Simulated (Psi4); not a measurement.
# UBCCD/def2-SVP (core potential) run of SnH3 (SMILES [SnH3])

Aim: the vertical ionisation energy of SnH3 at UBCCD/def2-SVP (core potential), from 2 runs. 

Program for the calculation: Psi4 1.11.

**1. Starting point**

The species is SnH3 (4 atoms), meant as a doublet with charge 0. As SMILES, `[SnH3]`. The shape is that of a PBE0-D4/def2-TZVP optimisation.

Bond lengths: Sn1–H2 1.715 Å, Sn1–H3 1.715 Å, Sn1–H4 1.715 Å. Angles: H2–Sn1–H3 109.6°, H2–Sn1–H4 109.6°, H3–Sn1–H4 109.6°.

**2. A single-point energy at UBCCD/def2-SVP (core potential)**

File h3sn.json:

```json
{
  "schema_name": "qcschema_input",
  "schema_version": 1,
  "molecule": {
    "schema_name": "qcschema_molecule",
    "schema_version": 2,
    "symbols": ["Sn", "H", "H", "H"],
    "geometry": [0.52950126, -0.39986605, -0.51343859, 1.99403901, 0.02078699, 2.34647293, -2.12594189, -2.21513696, -0.12094247, -0.29271858, 2.48026554, -1.75045331],
    "molecular_charge": 0,
    "molecular_multiplicity": 2,
    "fix_symmetry": "c1"
  },
  "driver": "energy",
  "model": {
    "method": "bccd",
    "basis": "def2-SVP"
  },
  "keywords": {
    "reference": "uhf",
    "num_frozen_docc": 4,
    "scf_type": "pk"
  }
}
```

Started as:

```bash
psi4 --qcschema h3sn.json -n 1 --memory 1600MB
```

stdout, shortened:

```text
[...]
    !!!  WARNING: ECP capability is in beta. Please check occupations closely.  !!!
[...]
  Running in c1 symmetry.
[...]
  Nuclear repulsion =   20.933398958520826
[...]
  Multiplicity = 2
[...]
  Nalpha       = 13
  Nbeta        = 12
[...]
    Number of basis functions: 41
[...]
   @UHF iter   1:  -215.02532541563460   -1.77845e+00   3.68409e-03 DIIS/ADIIS
[...]
   @UHF iter  12:  -215.03859836613390   -1.27898e-12   4.19154e-09 DIIS
[...]
   @S^2 Observed:                7.531030918E-01
[...]
    Orbital Energies [Eh]
    ---------------------
    Alpha Occupied:
       1A     -5.866565     2A     -4.058535     3A     -4.052124
       4A     -4.052124     5A     -1.322308     6A     -1.322308
       7A     -1.321470     8A     -1.316227     9A     -1.316227
      10A     -0.675817    11A     -0.450945    12A     -0.450941
      13A     -0.314673
    Alpha Virtual:
      14A      0.126920    15A      0.126922    16A      0.157942
      17A      0.266717    18A      0.347377    19A      0.347377
      20A      0.349707    21A      0.466654    22A      0.466654
      23A      0.554140    24A      0.591021    25A      0.591022
[...]
  @UHF Final Energy:  -215.03859836613390
   => Energetics <=
    Nuclear Repulsion Energy =             20.9333989585208258
    One-Electron Energy =                -419.3264014921373359
    Two-Electron Energy =                 183.3544041674825849
    Total Energy =                       -215.0385983661338969
  UHF NO Occupations:
  HONO-2 :   11  A 1.9998538
  HONO-1 :   12  A 1.9987780
[...]
 Multipole Moments:
 ------------------------------------------------------------------------------------
     Multipole            Electronic (a.u.)      Nuclear  (a.u.)        Total (a.u.)
 ------------------------------------------------------------------------------------
 L = 1.  Multiply by 2.5417464519 to convert [e a0] to [Debye]
 Dipole X            :          1.7151258           -1.6005023            0.1146235
 Dipole Y            :         -1.2656571            1.1810334           -0.0846236
 Dipole Z            :         -1.7170567            1.6023052           -0.1147514
 Magnitude           :                                                    0.1829415
[...]
      * MP2 total energy                      = -215.147412929024171
[...]
      * CCSD total energy                     = -215.172476408975484
[...]
      * MP2 total energy                      = -215.150399118593128
[...]
      * CCSD total energy                     = -215.172295791926388
[...]
      * MP2 total energy                      = -215.150401657118238
[...]
      * CCSD total energy                     = -215.172295409544347
[...]
```

The result, in JSON:

```text
{
 "driver": "energy",
 "model": {
  "method": "bccd",
  "basis": "def2-SVP"
 },
 "success": true,
 "return_result": -215.17229540954435,
 "properties": {
  "calcinfo_nbasis": 41,
  "calcinfo_nmo": 41,
  "calcinfo_nalpha": 13,
  "calcinfo_nbeta": 12,
  "calcinfo_natom": 4,
  "nuclear_repulsion_energy": 20.933398958520826,
  "return_energy": -215.17229540954435,
  "scf_one_electron_energy": -419.32640149213734,
  "scf_two_electron_energy": 183.35440416748258,
  "scf_dipole_moment": [0.1146234621827984, -0.08462364148299817, -0.11475144809035709],
  "scf_total_energy": -215.0385983661339,
  "scf_iterations": 12,
  "mp2_same_spin_correlation_energy": -0.019476451231505373,
  "mp2_opposite_spin_correlation_energy": -0.0893381116586416,
  "mp2_singles_energy": -6.515991992680332e-29,
  "mp2_doubles_energy": -0.10881456289014697,
  "mp2_correlation_energy": -0.10881456289014697,
  "mp2_total_energy": -215.14741292902417,
  "ccsd_same_spin_correlation_energy": -0.021064869018044063,
  "ccsd_opposite_spin_correlation_energy": -0.11281317382342369,
  "ccsd_singles_energy": 1.1837673570730988e-17,
  "ccsd_doubles_energy": -0.13387804284146776,
  "ccsd_correlation_energy": -0.13387804284146776,
  "ccsd_total_energy": -215.17247640897548,
  "ccsd_iterations": 8
 }
}
```

It took 8.1 s on 1 thread of INTEL XEON PLATINUM 8581C at 2.30GHz (Emerald Rapids), shared host; peak memory 0.22 GiB.

**3. The singlet cation**

File job.inp:

```
memory 1600 MB

molecule geom {
  1 1
  Sn     0.280200    -0.211600    -0.271700
  H      1.055200     0.011000     1.241700
  H     -1.125000    -1.172200    -0.064000
  H     -0.154900     1.312500    -0.926300
  symmetry c1
}

set {
  basis def2-SVP
  reference uhf
  num_frozen_docc 4
  scf_type pk
}

result = energy('bccd')
print_variables()
```

Started as:

```bash
psi4 job.inp job.out -n 1
```

job.out, shortened:

```text
[...]
    !!!  WARNING: ECP capability is in beta. Please check occupations closely.  !!!
[...]
  Running in c1 symmetry.
[...]
  Nuclear repulsion =   20.933398960836097
[...]
  Multiplicity = 1
[...]
  Nalpha       = 12
  Nbeta        = 12
[...]
    Number of basis functions: 41
[...]
   @UHF iter   1:  -214.72056881593730   -1.47485e+00   3.87723e-03 DIIS/ADIIS
[...]
   @UHF iter  10:  -214.74447973244435   -8.24230e-13   1.91922e-09 DIIS
[...]
   @S^2 Observed:               -1.776356839E-15
[...]
  @UHF Final Energy:  -214.74447973244435
   => Energetics <=
    Nuclear Repulsion Energy =             20.9333989608360973
    One-Electron Energy =                -412.4049444106297528
    Two-Electron Energy =                 176.7270657173493191
    Total Energy =                       -214.7444797324443471
  UHF NO Occupations:
  HONO-2 :   10  A 2.0000000
  HONO-1 :   11  A 2.0000000
[...]
 Multipole Moments:
 ------------------------------------------------------------------------------------
     Multipole            Electronic (a.u.)      Nuclear  (a.u.)        Total (a.u.)
 ------------------------------------------------------------------------------------
 L = 1.  Multiply by 2.5417464519 to convert [e a0] to [Debye]
 Dipole X            :          1.9453092           -1.6005023            0.3448068
 Dipole Y            :         -1.4354659            1.1810334           -0.2544325
 Dipole Z            :         -1.9475036            1.6023052           -0.3451984
 Magnitude           :                                                    0.5502632
[...]
      * MP2 total energy                      = -214.846594781333607
[...]
      * CCSD total energy                     = -214.872427840814424
[...]
      * MP2 total energy                      = -214.849528818346982
[...]
      * CCSD total energy                     = -214.872223245044950
[...]
      * MP2 total energy                      = -214.849535019528190
[...]
      * CCSD total energy                     = -214.872221265910639
[...]
```

Wall time 7.2 s (1 thread of INTEL XEON PLATINUM 8581C at 2.30GHz (Emerald Rapids), shared host); peak memory 0.22 GiB.

**4. Summary of results**

Level: UBCCD/def2-SVP (core potential), 4 core orbitals frozen.

| quantity | value |
| --- | --- |
| doublet SnH3: total energy | -215.17230 Eh |
| doublet SnH3: HOMO energy (Hartree–Fock orbitals) (highest over α and β) | -8.56 eV |
| doublet SnH3: LUMO energy (Hartree–Fock orbitals) (lowest over α and β) | 0.50 eV |
| doublet SnH3: correlation energy (4 core orbitals frozen) | -133.7 mEh |
| doublet SnH3: ⟨S²⟩ of the reference determinant | 0.753 |
| singlet cation: total energy | -214.87222 Eh |
| singlet cation: HOMO energy (Hartree–Fock orbitals) | -18.56 eV |
| singlet cation: LUMO energy (Hartree–Fock orbitals) | -7.45 eV |
| singlet cation: HOMO–LUMO gap (Hartree–Fock orbitals) | 11.12 eV |
| singlet cation: correlation energy (4 core orbitals frozen) | -127.7 mEh |
| vertical ionisation energy (to the singlet cation) | 8.165 eV |

**Reading.** Removing an electron at fixed nuclei costs 8.17 eV (188 kcal/mol). 
